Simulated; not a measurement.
# RaBr2 (CdCl2 type): how the settings move a single-point run

How sensitive is a single-point run of RaBr2 (CdCl2 type) to its settings? A reference run comes first, then five runs with altered input.

Program: an electronic-structure code. Level of theory: reference: DFT PBEsol, scalar-relativistic, plane waves, PAW. These are calculated values, not measurements.

4 further runs of the same task are left out: 4 set aside as unsound or not needed.

## Step 1: The system as given

Symmetry: R-3m, No. 166, trigonal system. The conventional cell has a = 5.058 Å, b = 5.058 Å, c = 27.188 Å, α = 90.00°, β = 90.00°, γ = 120.00°. Ra (site symmetry -3m) has 6 Br at 3.28 Å as nearest neighbours. Around Br (site symmetry 3m) lie 3 Ra at 3.28 Å.

Structure file:

```cif
data_structure
_symmetry_space_group_name_H-M 'P 1'
_symmetry_Int_Tables_number 1
_cell_length_a 9.5215
_cell_length_b 9.5215
_cell_length_c 9.5215
_cell_angle_alpha 30.806
_cell_angle_beta 30.806
_cell_angle_gamma 30.806
_cell_volume 200.79
loop_
_atom_site_label
_atom_site_type_symbol
_atom_site_fract_x
_atom_site_fract_y
_atom_site_fract_z
_atom_site_occupancy
Ra1 Ra 0.00000 0.00000 0.00000 1
Br1 Br 0.27841 0.27841 0.27841 1
Br2 Br 0.72159 0.72159 0.72159 1
```

## Step 2: Reference

File input.yaml:

```yaml
crystal:
  lattice:
    - [2.5289791399, 1.4601067872, 9.0626201967]
    - [-2.5289791399, 1.4601067872, 9.0626201967]
    - [0.0, -2.9202135744, 9.0626201967]
  atoms:
    - { symbol: Ra, position: [0.0, 0.0, 0.0] }
    - { symbol: Br, position: [0.2784081649, 0.2784081649, 0.2784081649] }
    - { symbol: Br, position: [0.7215918351, 0.7215918351, 0.7215918351] }
basis:
  ecutwfc: 600
  ecutrho_ratio: 5
kpoints:
  mp_grid: { grid: [6, 6, 6] }
  band_path:
    path:
      - [[0.0, 0.0, 0.0], [0.5, 0.5, 0.5], [0.81602838, 0.18397162, 0.5]]
      - [[0.5, -0.18397162, 0.18397162], [0.5, 0.0, 0.0], [0.0, 0.0, 0.0], [0.34198581, -0.34198581, 0.0]]
      - [[0.65801419, 0.0, 0.34198581], [0.5, 0.0, 0.5], [0.0, 0.0, 0.0]]
    npoints: 14
hamiltonian:
  xc: pbesol
scf:
  occupations: { method: gaussian, width: 0.05 }
  n_extra_bands: 12
output:
  forces: true
  stress: true
  eigenvalues: true
  populations: true
  dos: { projected: true, de: 0.02, nscf_kmesh: { grid: [9, 9, 9] } }
  bader: false
  write_density: true
  write_potential: true
  elf: true
  volumetric_format: npy
```

The run is started by

```console
$ dft run input.yaml --threads 4 --pin off --max-ram 4096MiB --backend cpu --events-out ev --progress --plain --runs-dir out
```

The main lines of its log:

```text
[...]
Basis set: ecut = 600 eV, 6709 PW (Γ), FFT grids on a1−a2, a2, −a2+a3, exchange–correlation on 96×180×96 points (8 copies of the dense FFT grid, shifted against one another)
[...]
k-points: 32 of 216
[...]
SCF iter   1: F=—  HF=-20667.362449 eV  |F-HF|=—  |Δ(HF+E_count)|=         —  Δρ=3.47e-2  dr2=7.80e0  ethr=3.10e-3  ⟨swp⟩=10.9  Hψ=7111  notcnv=0  defer=16
preconditioner: auto → Resta (q_TF=auto, 2.029 Å⁻¹)  ε∞=2.0  [insulator: Δε(μ)=3.618 eV  Ē_g=12.226 eV  σ=0.050 eV  W_gap=1.00  n_scr=28 (ndim 8)  ℏωp=12.3 eV  f_vac=0.355  D(μ)=0.00/eV (n_scr^D=0)  ε∞_Penn≈2.0]
SCF iter   2: F=—  HF=-20664.705049 eV  |F-HF|=—  |Δ(HF+E_count)|=    2.66e0  Δρ=9.84e-3  dr2=4.99e-1  ethr=3.10e-3  ⟨swp⟩=4.7  Hψ=2314  notcnv=0  defer=207
[...]
SCF iter   7: F=—  HF=-20664.513877 eV  |F-HF|=—  |Δ(HF+E_count)|=   1.99e-5  Δρ=6.99e-6  dr2=1.82e-7  ethr=1.41e-8  ⟨swp⟩=2.0  Hψ=1277  notcnv=0  defer=197
SCF iter   8: F=-20664.513877 eV  HF=-20664.513877 eV  |F-HF|=5.56e-9  |Δ(HF+E_count)|=  3.17e-10  Δρ=2.21e-6  dr2=1.70e-8  ethr=2.94e-10  ⟨swp⟩=23.1  Hψ=9835  notcnv=0
[...]
SCF converged after 8 iterations
Free energy (F): -20664.513877 eV
[...]
E sigma→0 (E₀):  -20664.513877 eV
Fermi energy:    1.459545 eV
[...]
  P = ⅓ Tr σ = -0.0010 GPa (-0.010 kbar)
[...]
```

Run time: 21 s. Hardware: 4 threads of Intel Xeon Platinum 8175M at 2.50GHz (Skylake/Cascade Lake), shared host; peak memory 1.3 GiB.

## Step 3: Changed: dispersion d3bj, occupations.method cold, occupations.width 0.3, n_extra_bands 4

File input.yaml:

```yaml
crystal:
  lattice:
    - [2.528979139903, 1.460106787198, 9.0626201967]
    - [-2.528979139903, 1.460106787198, 9.0626201967]
    - [0.0, -2.920213574396, 9.0626201967]
  atoms:
    - { symbol: Ra, position: [0.0, 0.0, 0.0] }
    - { symbol: Br, position: [0.2784081649, 0.2784081649, 0.2784081649] }
    - { symbol: Br, position: [0.7215918351, 0.7215918351, 0.7215918351] }
basis:
  ecutwfc: 600
  ecutrho_ratio: 5
kpoints:
  mp_grid: { grid: [6, 6, 6] }
hamiltonian:
  xc: pbesol
  dispersion: d3bj
scf:
  occupations: { method: cold, width: 0.3 }
  n_extra_bands: 4
output:
  forces: true
  stress: true
  write_density: true
  write_potential: true
  elf: true
  volumetric_format: npy
```

The run is started by

```console
$ dft run input.yaml --threads 4 --pin off --max-ram 4096MiB --backend cpu --events-out ev --progress --plain --runs-dir out
```

Output:

```text
Warning: RAYON_NUM_THREADS=4 ignored (pool sized by the plan → 4); use --threads N
basis.fft_grid_basis auto: the FFT boxes are laid along the combinations [[1, -1, 0], [0, 1, 0], [0, -1, 1]] of the cell's own vectors, 5.058, 9.521 and 5.058 Å long. The dense box has 48×90×48 points. Along the cell's own vectors, as sized, it would have 90×90×90, 3.52 times as many. Of the 12 symmetry operations that the crystal satisfies within crystal.symmetry.tolerance (time reversal apart; of a slab, those that keep its plane) the dense box along the cell's own vectors carries 12, and the one as laid loses 8 of those. basis.fft_grid_basis: typed keeps the cell's own vectors: state it where this run's energies or levels are differenced outside the engine with another run's, or held beside a run that keeps those vectors. Those combinations have planes normal to reciprocal vector 3, as the cell's own vectors have. Each planar average written beside output.write_density, output.write_potential has a row for each plane of the box: 48. The volumetric files lie along those combinations, not along the cell's own vectors: a cube or XSF file states them, and fields.json those of NumPy files.
scf.n_extra_bands = 4 over 17 filled bands (N_el = 34.0): the run solves 21 bands
Engine: dft, x86_64-unknown-linux-gnu
Pseudopotentials: kind: paw
Pseudopotential: Ra, paw, valence charge 20, recommended cutoff 540 eV (normal), Ra.paw
Pseudopotential: Br, paw, valence charge 7, recommended cutoff 420 eV (normal), Br.paw
Functional definition: PBEsol
  exchange = pbesol_x
  correlation = pbesol_c
Crystal: 3 atoms, lattice volume = 200.787 Å³
Basis set: ecut = 600 eV, 6709 PW (Γ), FFT grids on a1−a2, a2, −a2+a3, exchange–correlation on 96×180×96 points (8 copies of the dense FFT grid, shifted against one another)
Bands: 21, of which v1, the nominal top of the filled ones, is band 17 counted from 1 (16 counted from 0)
Symmetry: 12 space group operations
Space group: R-3m (ITA 166), of the structure as read, at distance tolerance 5.9e-5 Å
k-points: 32 of 216
Non-local potential: Ra, projectors of the file, l = 0: 3, l = 1: 3, l = 2: 3, l = 3: 3
Non-local potential: Br, projectors of the file, l = 0: 2, l = 1: 2, l = 2: 2
PAW form: soft (Blöchl's): semilocal exchange-correlation on the pseudo side does not see the compensation charge
PAW frozen core: Ra, regenerated for the run's functional, and the local potential with it (the file was generated under x = pbe(κ = 0.804, μ = 0.2195149727645171), c = pbe(β = 0.06672455060314922))
PAW frozen core: Br, regenerated for the run's functional, and the local potential with it (the file was generated under x = pbe(κ = 0.804, μ = 0.2195149727645171), c = pbe(β = 0.06672455060314922))
PAW one-centre angular grid: Ra, 590 points (default); XC on 64 Gauss nodes
PAW one-centre angular grid: Br, 110 points (default); XC on 64 Gauss nodes
Initial density: superposition of atomic densities (chi_scale 0.1, normalization cell, long waves kept (reshape's long-wave potential 0.18 eV rms))
Initial wavefunctions: pseudopotential atomic-orbital guess
Functional: x = pbesol(κ = 0.804, μ = 0.12345679012345678), c = pbesol(β = 0.046)
SCF iter   1: F=—  HF=-20667.778615 eV  |F-HF|=—  |Δ(HF+E_count)|=         —  Δρ=3.47e-2  dr2=7.81e0  ethr=3.10e-3  ⟨swp⟩=10.6  Hψ=4749  notcnv=0
preconditioner: auto → Resta (q_TF=auto, 2.029 Å⁻¹)  ε∞=2.3  [insulator: Δε(μ)=3.618 eV  Ē_g=10.759 eV  σ=0.300 eV  W_gap=1.00  n_scr=28 (ndim 8)  ℏωp=12.3 eV  f_vac=0.355  D(μ)=0.00/eV (n_scr^D=0)  ε∞_Penn≈2.3]
SCF iter   2: F=—  HF=-20665.182927 eV  |F-HF|=—  |Δ(HF+E_count)|=    2.60e0  S|Δr|=    0.00e0  Δρ=1.02e-2  dr2=6.26e-1  ethr=3.10e-3  ⟨swp⟩=3.8  Hψ=2196  notcnv=0
SCF iter   3: F=—  HF=-20664.942496 eV  |F-HF|=—  |Δ(HF+E_count)|=   2.40e-1  S|Δr|=    0.00e0  Δρ=4.38e-3  dr2=8.77e-2  ethr=1.84e-3  ⟨swp⟩=3.8  Hψ=1296  notcnv=0
SCF iter   4: F=—  HF=-20664.927641 eV  |F-HF|=—  |Δ(HF+E_count)|=   1.49e-2  S|Δr|=    0.00e0  Δρ=1.10e-3  dr2=3.91e-3  ethr=2.58e-4  ⟨swp⟩=3.0  Hψ=1334  notcnv=0
SCF iter   5: F=—  HF=-20664.930680 eV  |F-HF|=—  |Δ(HF+E_count)|=   3.04e-3  S|Δr|=    0.00e0  Δρ=2.89e-4  dr2=2.91e-4  ethr=1.15e-5  ⟨swp⟩=2.0  Hψ=937  notcnv=0
SCF iter   6: F=—  HF=-20664.930988 eV  |F-HF|=—  |Δ(HF+E_count)|=   3.08e-4  S|Δr|=    0.00e0  Δρ=5.63e-5  dr2=9.21e-6  ethr=8.56e-7  ⟨swp⟩=2.2  Hψ=1091  notcnv=0
SCF iter   7: F=—  HF=-20664.930969 eV  |F-HF|=—  |Δ(HF+E_count)|=   1.87e-5  S|Δr|=    0.00e0  Δρ=8.01e-6  dr2=2.31e-7  ethr=2.71e-8  ⟨swp⟩=2.0  Hψ=932  notcnv=0
SCF iter   8: F=-20664.930969 eV  HF=-20664.930969 eV  |F-HF|=8.51e-9  |Δ(HF+E_count)|=   1.31e-7  S|Δr|=    0.00e0  Δρ=1.32e-6  dr2=8.06e-9  ethr=2.94e-10  ⟨swp⟩=17.8  Hψ=7550  notcnv=0
SCF 1 converged in 8 iterations: F = -20664.930969 eV  dr2 = 8.06e-9
WARN: The output density's exchange-correlation potential varies sharply where the density is thin. Do not read a vacuum level from v_tot or v_xc, or from such a field of the output density. On a cell that repeats whose density bears no net charge and no dipole along the vacuum's axis use v_es (v_loc + v_h of the components); under efield.dipole_correction with no amplitude use v_es + v_field, which holds any external_charges[].barrier, or the levels of the report's work_function block, which leave it out; under a non-zero efield.amplitude the vacuum is tilted and has no level; on a cell that repeats and bears such a dipole with no correction it is tilted too, and efield.dipole_correction with no amplitude gives each side of its ramp a level where efield: is served; in a cell that repeats whose density bears a net charge (total_charge, or a fill off its count) it is curved and has none; of a slab under crystal.periodic whose density bears no net charge use v_es, which has a level on each side, short of where the two are joined; of another it falls or rises all the way out and has none; of a slab beside external_charges read slab_vacuum_level instead, which it has where they leave it neutral. The grid or the basis barely resolves most such structure, and the values can differ between equally converged runs; as a rule a tighter scf.convergence.dr2_threshold does not remove it. Where the density itself ripples (under the LDA too) a higher basis.ecutwfc lessens it. The files hold the spikes' plane waves up to the density's cutoff. Files: v_tot_of_output_density and the like, and their columns of v_z.tsv (output.write_potential); v_xc_of_output_density and the like, and their columns of v_comp_z.tsv (output.write_potential_components). Measured: with its Gaussian average of σ = 0.25 Å subtracted twice, the exchange-correlation potential is over 0.1 eV at 20088 of the grid points where the equally averaged density (valence and model cores) is under 1e-3 e/Å³, and 2.93 eV at the most among them, at an averaged density of 7.8e-5 e/Å³. The input density's (outcome.potential() and, of a run that writes arrays, v_tot and v_xc) is over 0.1 eV, so measured, at 20158 points of its own thin density, 3.20 eV at the most. See output.write_potential in the manual, Limitations
SCF converged after 8 iterations
Stability not checked: this state was not tested for a lower state beside it, because cold or Methfessel-Paxton smearing, or corrected tetrahedra, fill the levels in a way that the test cannot read (fill_not_monotonic; see scf.lower_state_search)
Free energy (F): -20664.930969 eV
Harris-Foulkes:  -20664.930969 eV  (|F-HF|=8.51e-9)
Internal energy: -20664.930969 eV  (E = F + TS)
E sigma→0 (E₀):  -20664.930969 eV
Fermi energy:    1.705128 eV
Step filling:    the computed levels leave a gap of 4.6117 eV = 15.4 smearing widths at the electron count; against every level under it full and every level over it empty, smearing changes F+E_penalty+E_count by -6.42e-28 meV and its σ→0 estimate by -7.75e-26 meV
--- Per-component energies (eV) ---
  E_band       = -804.066598
  E_kinetic    = 593.213002
  E_local      = -6056.929924  (includes V_loc(G=0)·N_el)
  E_nonlocal   = 629.535704
  E_hartree    = 2440.146541
  E_xc         = -1118.058396
  E_vxc        = -404.574992  (∫ρ·V_xc dr)
  E_paw        = -15665.623747  (= ΣΔE_a)
  E_vpaw       = -445.605979  (= ΣTr[D̂ρ^β])
  E_aug_tail   = 0.000228  (compensation charges beyond the density's cutoff)
  E_ewald      = -1487.200040
  E_disp       = -0.417092  (pairwise vdW)
  E_core_change = 0.402755  (= ΣΔE_core)
  E_smearing   = 0.000000  (= −TS)
  E_closure    = -0.000000  (closes the sum)
  Σ components = -20664.930969   (vs F -20664.930969, Δ=0.00e0)
--- Forces (eV/Å), atoms counted from 1 ---
  atom   1  Ra    -0.00000000     0.00000000    -0.00000000
  atom   2  Br    -0.00000000    -0.00000000     0.00107343
  atom   3  Br     0.00000000     0.00000000    -0.00107343
  max |Σ_I F_I| component: 1.05e-30 eV/Å
--- Stress (GPa, compression-positive) ---
       -0.373930       0.000000      -0.000000
        0.000000      -0.373930      -0.000000
       -0.000000      -0.000000      -0.257423
  P = ⅓ Tr σ = -0.3351 GPa (-3.351 kbar)
--- Band table (eV; the first three rows and the last of 32) ---
  k-point 0: bands = ["-62.0074", "-61.9982", "-61.9982", "-61.9760", "-61.9760", "-28.0602", "-13.2361", "-13.2295", "-9.7802", "-9.7802", "-9.6193", "-1.8756", "-1.8561", "-1.8561", "-0.9603", "-0.9603", "-0.9457", "3.7650", "5.1826", "5.1826", "6.0804"]
  k-point 1: bands = ["-62.0074", "-61.9982", "-61.9982", "-61.9760", "-61.9760", "-28.0583", "-13.2759", "-13.2159", "-9.8024", "-9.7454", "-9.6626", "-1.8674", "-1.7682", "-1.7641", "-1.1031", "-1.0037", "-0.8893", "4.2296", "4.9767", "5.4346", "5.9625"]
  k-point 2: bands = ["-62.0074", "-61.9982", "-61.9982", "-61.9760", "-61.9760", "-28.0545", "-13.3643", "-13.1742", "-9.8537", "-9.8460", "-9.5727", "-2.0113", "-1.5982", "-1.5081", "-1.1408", "-1.0770", "-0.8772", "4.6168", "5.3749", "5.7485", "6.0762"]
  k-point 31: bands = ["-62.0074", "-61.9982", "-61.9982", "-61.9760", "-61.9760", "-28.0602", "-13.2364", "-13.2292", "-9.7802", "-9.7802", "-9.6193", "-1.8580", "-1.8556", "-1.8556", "-0.9777", "-0.9611", "-0.9611", "4.0476", "5.1858", "5.1858", "5.3757"]
```

Wall time 6.5 s (4 threads of Intel Xeon Platinum 8175M at 2.50GHz (Skylake/Cascade Lake), shared host); peak memory 1.1 GiB.

The energy moves by -139.0 meV/atom, nearly all of it the dispersion term itself (-139.0 meV/atom); that offset belongs to the model and is no gain or loss of stability; the pressure goes from 0.0 to -0.3 GPa.

## Step 4: Variant: n_extra_bands 4

File input.yaml:

```yaml
crystal:
  lattice:
    - [2.528979139903, 1.460106787198, 9.0626201967]
    - [-2.528979139903, 1.460106787198, 9.0626201967]
    - [0.0, -2.920213574396, 9.0626201967]
  atoms:
    - { symbol: Ra, position: [0.0, 0.0, 0.0] }
    - { symbol: Br, position: [0.2784081649, 0.2784081649, 0.2784081649] }
    - { symbol: Br, position: [0.7215918351, 0.7215918351, 0.7215918351] }
basis:
  ecutwfc: 600
  ecutrho_ratio: 5
kpoints:
  mp_grid: { grid: [6, 6, 6] }
hamiltonian:
  xc: pbesol
scf:
  occupations: { method: gaussian, width: 0.05 }
  n_extra_bands: 4
output:
  forces: true
  stress: true
```

The run is started by

```console
$ dft run input.yaml --threads 4 --pin off --max-ram 4096MiB --backend cpu --events-out ev --progress --plain --runs-dir out
```

Output:

```text
Warning: RAYON_NUM_THREADS=4 ignored (pool sized by the plan → 4); use --threads N
basis.fft_grid_basis auto: the FFT boxes are laid along the combinations [[1, 0, -1], [0, 1, -1], [0, 0, 1]] of the cell's own vectors, 5.058, 5.058 and 9.521 Å long. The dense box has 48×48×90 points. Along the cell's own vectors, as sized, it would have 90×90×90, 3.52 times as many. Of the 12 symmetry operations that the crystal satisfies within crystal.symmetry.tolerance (time reversal apart; of a slab, those that keep its plane) the dense box along the cell's own vectors carries 12, and the one as laid loses 8 of those. basis.fft_grid_basis: typed keeps the cell's own vectors: state it where this run's energies or levels are differenced outside the engine with another run's, or held beside a run that keeps those vectors.
scf.n_extra_bands = 4 over 17 filled bands (N_el = 34.0): the run solves 21 bands
Engine: dft, x86_64-unknown-linux-gnu
Pseudopotentials: kind: paw
Pseudopotential: Ra, paw, valence charge 20, recommended cutoff 540 eV (normal), Ra.paw
Pseudopotential: Br, paw, valence charge 7, recommended cutoff 420 eV (normal), Br.paw
Functional definition: PBEsol
  exchange = pbesol_x
  correlation = pbesol_c
Crystal: 3 atoms, lattice volume = 200.787 Å³
Basis set: ecut = 600 eV, 6709 PW (Γ), FFT grids on a1−a3, a2−a3, a3, exchange–correlation on 96×96×180 points (8 copies of the dense FFT grid, shifted against one another)
Bands: 21, of which v1, the nominal top of the filled ones, is band 17 counted from 1 (16 counted from 0)
Symmetry: 12 space group operations
Space group: R-3m (ITA 166), of the structure as read, at distance tolerance 5.9e-5 Å
k-points: 32 of 216
Non-local potential: Ra, projectors of the file, l = 0: 3, l = 1: 3, l = 2: 3, l = 3: 3
Non-local potential: Br, projectors of the file, l = 0: 2, l = 1: 2, l = 2: 2
PAW form: soft (Blöchl's): semilocal exchange-correlation on the pseudo side does not see the compensation charge
PAW frozen core: Ra, regenerated for the run's functional, and the local potential with it (the file was generated under x = pbe(κ = 0.804, μ = 0.2195149727645171), c = pbe(β = 0.06672455060314922))
PAW frozen core: Br, regenerated for the run's functional, and the local potential with it (the file was generated under x = pbe(κ = 0.804, μ = 0.2195149727645171), c = pbe(β = 0.06672455060314922))
PAW one-centre angular grid: Ra, 590 points (default); XC on 64 Gauss nodes
PAW one-centre angular grid: Br, 110 points (default); XC on 64 Gauss nodes
Initial density: superposition of atomic densities (chi_scale 0.1, normalization cell, long waves kept (reshape's long-wave potential 0.18 eV rms))
Initial wavefunctions: pseudopotential atomic-orbital guess
Functional: x = pbesol(κ = 0.804, μ = 0.12345679012345678), c = pbesol(β = 0.046)
SCF iter   1: F=—  HF=-20667.361397 eV  |F-HF|=—  |Δ(HF+E_count)|=         —  Δρ=3.47e-2  dr2=7.81e0  ethr=3.10e-3  ⟨swp⟩=12.7  Hψ=5343  notcnv=0
preconditioner: auto → Resta (q_TF=auto, 2.029 Å⁻¹)  ε∞=2.3  [insulator: Δε(μ)=3.618 eV  Ē_g=10.758 eV  σ=0.050 eV  W_gap=1.00  n_scr=28 (ndim 8)  ℏωp=12.3 eV  f_vac=0.355  D(μ)=0.00/eV (n_scr^D=0)  ε∞_Penn≈2.3]
SCF iter   2: F=—  HF=-20664.765123 eV  |F-HF|=—  |Δ(HF+E_count)|=    2.60e0  Δρ=1.02e-2  dr2=6.27e-1  ethr=3.10e-3  ⟨swp⟩=5.0  Hψ=2348  notcnv=0
SCF iter   3: F=—  HF=-20664.525353 eV  |F-HF|=—  |Δ(HF+E_count)|=   2.40e-1  Δρ=4.39e-3  dr2=8.80e-2  ethr=1.85e-3  ⟨swp⟩=5.0  Hψ=1394  notcnv=0
SCF iter   4: F=—  HF=-20664.510527 eV  |F-HF|=—  |Δ(HF+E_count)|=   1.48e-2  Δρ=1.12e-3  dr2=3.99e-3  ethr=2.59e-4  ⟨swp⟩=5.8  Hψ=1685  notcnv=0  defer=2
SCF iter   5: F=—  HF=-20664.513566 eV  |F-HF|=—  |Δ(HF+E_count)|=   3.04e-3  Δρ=2.95e-4  dr2=2.97e-4  ethr=1.17e-5  ⟨swp⟩=2.5  Hψ=1089  notcnv=0
SCF iter   6: F=—  HF=-20664.513884 eV  |F-HF|=—  |Δ(HF+E_count)|=   3.19e-4  Δρ=5.83e-5  dr2=9.79e-6  ethr=8.74e-7  ⟨swp⟩=2.2  Hψ=1210  notcnv=0  defer=1
SCF iter   7: F=—  HF=-20664.513877 eV  |F-HF|=—  |Δ(HF+E_count)|=   7.00e-6  Δρ=9.14e-6  dr2=3.29e-7  ethr=2.88e-8  ⟨swp⟩=2.1  Hψ=1044  notcnv=0  defer=1
SCF iter   8: F=-20664.513877 eV  HF=-20664.513877 eV  |F-HF|=5.27e-8  |Δ(HF+E_count)|=   1.49e-7  Δρ=2.96e-6  dr2=3.89e-8  ethr=2.94e-10  ⟨swp⟩=6.0  Hψ=2899  notcnv=0
SCF 1 converged in 8 iterations: F = -20664.513877 eV  dr2 = 3.89e-8
SCF converged after 8 iterations
Free energy (F): -20664.513877 eV
Harris-Foulkes:  -20664.513877 eV  (|F-HF|=5.27e-8)
Internal energy: -20664.513877 eV  (E = F + TS)
E sigma→0 (E₀):  -20664.513877 eV
Fermi energy:    1.459656 eV
--- Per-component energies (eV) ---
  E_band       = -804.067888
  E_kinetic    = 593.212271
  E_local      = -6056.930124  (includes V_loc(G=0)·N_el)
  E_nonlocal   = 629.535912
  E_hartree    = 2440.147319
  E_xc         = -1118.058110
  E_vxc        = -404.574661  (∫ρ·V_xc dr)
  E_paw        = -15665.624088  (= ΣΔE_a)
  E_vpaw       = -445.606268  (= ΣTr[D̂ρ^β])
  E_aug_tail   = 0.000228  (compensation charges beyond the density's cutoff)
  E_ewald      = -1487.200040
  E_core_change = 0.402755  (= ΣΔE_core)
  E_smearing   = -0.000000  (= −TS)
  E_closure    = -0.000000  (closes the sum)
  Σ components = -20664.513877   (vs F -20664.513877, Δ=0.00e0)
--- Forces (eV/Å), atoms counted from 1 ---
  atom   1  Ra    -0.00000000     0.00000000     0.00000000
  atom   2  Br    -0.00000000    -0.00000000    -0.00668670
  atom   3  Br     0.00000000     0.00000000     0.00668670
  max |Σ_I F_I| component: 8.67e-19 eV/Å
--- Stress (GPa, compression-positive) ---
       -0.001273       0.000000      -0.000000
        0.000000      -0.001273      -0.000000
       -0.000000      -0.000000      -0.000087
  P = ⅓ Tr σ = -0.0009 GPa (-0.009 kbar)
```

Wall time 4.8 s (4 threads of Intel Xeon Platinum 8175M at 2.50GHz (Skylake/Cascade Lake), shared host); peak memory 1.1 GiB.

Energy and cycle count are those of the reference, so the change (band count) left the result and the number of cycles as they were.

[end of part 1 of 2]
